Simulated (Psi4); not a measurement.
# C4F6 (hexafluoro-1,3-butadiene) at BLYP/def2-SVP

Aim: the vertical ionisation energy of C4F6 (hexafluoro-1,3-butadiene) at BLYP/def2-SVP, from 2 runs. 

The results are computed with Psi4 1.11.

### Step 1. Starting point

C4F6 has 10 atoms, charge 0, and is taken as a singlet. As SMILES, `FC(F)=C(F)C(F)=C(F)F`. The coordinates come from a PBE0-D4/def2-TZVP relaxation. This is one conformer, not always the lowest.

Bond lengths: F1–C2 1.305 Å, C2–F3 1.305 Å, C2–C4 1.331 Å, C4–F5 1.337 Å, C4–C6 1.449 Å, C6–F7 1.337 Å, C6–C8 1.331 Å, C8–F9 1.305 Å, C8–F10 1.305 Å. Some angles: F1–C2–F3 112.3°, F1–C2–C4 123.7°, F3–C2–C4 124.0°, C2–C4–F5 118.1°, C2–C4–C6 125.1°, F5–C4–C6 116.8°, C4–C6–F7 116.8°, C4–C6–C8 125.1°, F7–C6–C8 118.1°, C6–C8–F9 124.0°.

### Step 2. Energy and gradient at BLYP/def2-SVP

Input file calc.inp:

```
memory 2200 MB

molecule mol {
  0 1
  F     -2.053810     1.662800     1.377130
  C     -0.968210     0.957120     1.216850
  F     -0.221410     0.945930     2.287420
  C     -0.667650     0.310880     0.093330
  F     -1.492030     0.446590    -0.950910
  C      0.469880    -0.568880    -0.081660
  F      0.861420    -1.269360     0.988150
  C      1.122480    -0.755840    -1.225950
  F      0.870130    -0.099570    -2.325770
  F      2.079220    -1.629640    -1.378580
  symmetry c1
  no_reorient
  no_com
}

set {
  basis def2-SVP
  puream true
  e_convergence 1e-09
  d_convergence 1e-08
  scf_type pk
  dft_radial_points 99
  dft_spherical_points 590
}

result, w = gradient("blyp", return_wfn=True)
oeprop(w, "LOWDIN_CHARGES", "WIBERG_LOWDIN_INDICES", "QUADRUPOLE")
```

Launch:

```sh
$ psi4 -n 1 calc.inp calc.out
```

calc.out:

```text
[...]
  Running in c1 symmetry.
[...]
  Nuclear repulsion =  564.449320957718328
[...]
  Multiplicity = 1
[...]
  Nalpha       = 39
  Nbeta        = 39
[...]
    Number of basis functions: 140
[...]
   @RKS iter   1:  -750.50096301870087    3.09725e-01   4.88670e-03 DIIS/ADIIS
[...]
   @RKS iter  13:  -750.72285803559635   -5.57066e-12   5.81037e-09 DIIS
[...]
    Orbital Energies [Eh]
    ---------------------
    Doubly Occupied:
       1A    -24.350555     2A    -24.350498     3A    -24.348920
       4A    -24.348918     5A    -24.321080     6A    -24.321076
       7A    -10.098014     8A    -10.097972     9A    -10.027597
      10A    -10.027523    11A     -1.186634    12A     -1.185814
      13A     -1.128757    14A     -1.126359    15A     -1.119641
      16A     -1.112832    17A     -0.746453    18A     -0.698880
      19A     -0.601752    20A     -0.573484    21A     -0.547821
      22A     -0.539903    23A     -0.520208    24A     -0.511602
      25A     -0.485713    26A     -0.479247    27A     -0.476079
      28A     -0.418011    29A     -0.406495    30A     -0.406037
      31A     -0.400402    32A     -0.396079    33A     -0.395448
      34A     -0.380488    35A     -0.375532    36A     -0.371029
[...]
  @RKS Final Energy:  -750.72285803559635
   => Energetics <=
    Nuclear Repulsion Energy =            564.4493209577183279
    One-Electron Energy =               -2162.4316959618672627
    Two-Electron Energy =                 931.6429312066684361
    DFT Exchange-Correlation Energy =     -84.3834142381158756
    Empirical Dispersion Energy =           0.0000000000000000
    VV10 Nonlocal Energy =                  0.0000000000000000
    Total Energy =                       -750.7228580355963459
[...]
  -Total Gradient:
     Atom            X                  Y                   Z
    ------   -----------------  -----------------  -----------------
       1        0.020427797951    -0.012433529963    -0.002176281759
       2        0.001324298819    -0.004193030173    -0.007025957085
       3       -0.014594199979     0.000547946772    -0.019360572985
       4       -0.008238889413     0.009896163911     0.011276408256
       5        0.012530182771    -0.002639943108     0.016469065258
       6        0.011200687512    -0.006031370434    -0.011459648975
       7       -0.006531350716     0.010461457489    -0.016823952646
       8       -0.004077095824     0.000588038636     0.007203194201
       9        0.005180329021    -0.012828457602     0.019911380396
      10       -0.017232242952     0.016619054737     0.001986997597
[...]
 Multipole Moments:
 ------------------------------------------------------------------------------------
     Multipole            Electronic (a.u.)      Nuclear  (a.u.)        Total (a.u.)
 ------------------------------------------------------------------------------------
 L = 1.  Multiply by 2.5417464519 to convert [e a0] to [Debye]
 Dipole X            :         -0.1908295            0.2469494            0.0561199
 Dipole Y            :         -0.2488466            0.3220660            0.0732194
 Dipole Z            :          0.0110899           -0.0143997           -0.0033098
 Magnitude           :                                                    0.0923119
 L = 2.  Multiply by 1.3450342976 to convert [e a0^2] to [Debye ang]
 Quadrupole XX       :       -495.4979200          457.1832712          -38.3146488
 Quadrupole XY       :        334.1899958         -332.9433361            1.2466598
[...]
```

Run time: 29 s. Hardware: 1 thread of Intel Xeon 6975P-C (Granite Rapids), shared host; peak memory 1.1 GiB.

### Step 3. The doublet cation

Edit calc.inp of step 2 so:

```diff
@@ -1,5 +1,5 @@
-memory 2200 MB
+memory 2.2 GB
 
-molecule mol {
-  0 1
+molecule {
+  1 2
   F     -2.053810     1.662800     1.377130
@@ -14,2 +14,3 @@
   F      2.079220    -1.629640    -1.378580
+  units angstrom
   symmetry c1
@@ -21,2 +22,3 @@
   basis def2-SVP
+  reference uks
   puream true
@@ -27,5 +29,7 @@
   dft_spherical_points 590
+  maxiter 100
 }
 
-result, w = gradient("blyp", return_wfn=True)
-oeprop(w, "LOWDIN_CHARGES", "WIBERG_LOWDIN_INDICES", "QUADRUPOLE")
+e, wfn = gradient('blyp', return_wfn=True)
+oeprop(wfn, 'QUADRUPOLE', 'MAYER_INDICES', 'LOWDIN_CHARGES', title='BLYP')
+print_variables()
```

Launch:

```sh
$ psi4 -n 1 calc.inp calc.out
```

calc.out (excerpt; [...] marks lines left out):

```text
[...]
  Running in c1 symmetry.
[...]
  Nuclear repulsion =  564.449320957718328
[...]
  Multiplicity = 2
[...]
  Nalpha       = 39
  Nbeta        = 38
[...]
    Number of basis functions: 140
[...]
   @UKS iter   1:  -750.29002220755422    5.20666e-01   3.63153e-03 DIIS/ADIIS
[...]
   @UKS iter  14:  -750.40765884327459   -3.29692e-12   7.68048e-09 DIIS
[...]
   @S^2 Observed:                7.513877359E-01
[...]
  @UKS Final Energy:  -750.40765884327459
   => Energetics <=
    Nuclear Repulsion Energy =            564.4493209577183279
    One-Electron Energy =               -2144.2699747409096744
    Two-Electron Energy =                 913.3332889926050484
    DFT Exchange-Correlation Energy =     -83.9202940526882628
    Empirical Dispersion Energy =           0.0000000000000000
    VV10 Nonlocal Energy =                  0.0000000000000000
    Total Energy =                       -750.4076588432745893
[...]
  -Total Gradient:
     Atom            X                  Y                   Z
    ------   -----------------  -----------------  -----------------
       1       -0.008487668836     0.006661227456     0.008771039475
       2        0.026546769516    -0.043384433814    -0.082243516325
       3       -0.000138554054     0.003588561854     0.009589054884
       4       -0.012691884960     0.037971269614     0.072198815919
       5       -0.004763363590    -0.005024327313    -0.004360005136
       6        0.036777494436    -0.006546054034    -0.073629008063
       7       -0.003409625055    -0.005645074609     0.004842049444
       8       -0.045168852976     0.019078152252     0.083357157097
       9        0.003077778157     0.000246622906    -0.009768310449
      10        0.008247632208    -0.006959343100    -0.008756656955
[...]
 Multipole Moments:
[...]
```

Run time: 41 s. Hardware: 1 thread of Intel Xeon 6975P-C (Granite Rapids), shared host; peak memory 1.1 GiB.

### Step 4. What came out

Level: BLYP/def2-SVP.

```
                                          quantity          value
                        singlet C4F6: total energy  -750.72286 Eh
                       singlet C4F6: dipole moment         0.23 D
                         singlet C4F6: HOMO energy       -5.42 eV
                         singlet C4F6: LUMO energy       -1.45 eV
                       singlet C4F6: HOMO–LUMO gap        3.97 eV
            singlet C4F6: largest force on an atom     1.247 eV/Å
                      doublet cation: total energy  -750.40766 Eh
doublet cation: HOMO energy (highest over α and β)      -12.29 eV
 doublet cation: LUMO energy (lowest over α and β)      -11.73 eV
                              doublet cation: ⟨S²⟩          0.751
          doublet cation: largest force on an atom     4.973 eV/Å
vertical ionisation energy (to the doublet cation)       8.577 eV
```

Removing an electron at fixed nuclei costs 8.58 eV (828 kJ/mol). The largest force (singlet C4F6) is 1.25 eV/Å: the shape isn't a stationary point for this species at this level. −ε(HOMO) before ionisation, 5.42 eV, is 3.16 eV below this ionisation energy.
